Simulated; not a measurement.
# Hf2Cu: the cost of one run

Method: DFT PBE, scalar-relativistic, plane waves, PAW.

## 1. The starting structure

The structure is tetragonal, space group I4/mmm (No. 139). Conventional cell: a = 3.170 Å, b = 3.170 Å, c = 11.133 Å, α = 90.00°, β = 90.00°, γ = 90.00°. Around Hf (site symmetry 4mm) lie 4 Cu at 2.86 Å and 8 Hf at 3.01 to 3.17 Å. Cu (site symmetry 4/mmm) is surrounded by 8 Hf at 2.86 Å and 4 Cu at 3.17 Å.

Structure file:

```xyz
3
Lattice="-1.5848 1.5848 5.5667 1.5848 -1.5848 5.5667 1.5848 1.5848 -5.5667" Properties=species:S:1:pos:R:3 pbc="T T T"
Hf    0.0000    0.0000    3.7853
Hf    0.0000    0.0000    7.3480
Cu    0.0000    0.0000    0.0000
```

(A quick probe on a coarse mesh, which set the mesh and smearing, is not shown.)

## 3. Rough relaxation on the coarse mesh

Contents of input.yaml:

```yaml
crystal:
  lattice:
    - [-1.58475, 1.58475, 5.56665]
    - [1.58475, -1.58475, 5.56665]
    - [1.58475, 1.58475, -5.56665]
  atoms:
    - { symbol: Hf, position: [0.34, 0.34, 0.0] }
    - { symbol: Hf, position: [0.66, 0.66, 0.0] }
    - { symbol: Cu, position: [0.0, 0.0, 0.0] }
basis:
  ecutwfc: 420
kpoints:
  mp_grid: { grid: [8, 8, 8] }
hamiltonian:
  xc: pbe
scf:
  occupations: { method: gaussian, width: 0.1 }
  lower_state_search: "off"
output:
  forces: true
  stress: true
  eigenvalues: true
relax:
  adjacent_minimum: "off"
  f_tol: 0.04
  max_steps: 70
  cell: { stress_tol: 0.4 }
```

Launch:

```console
> dft run input.yaml --threads 1 --pin off --max-ram 2560MiB --backend cpu --events-out ev --progress --plain --runs-dir out
```

Q: Estimate wall time and peak memory on 1 thread of Arm Neoverse V2, shared host.

About 40 s, with a peak of 0.42 GiB.
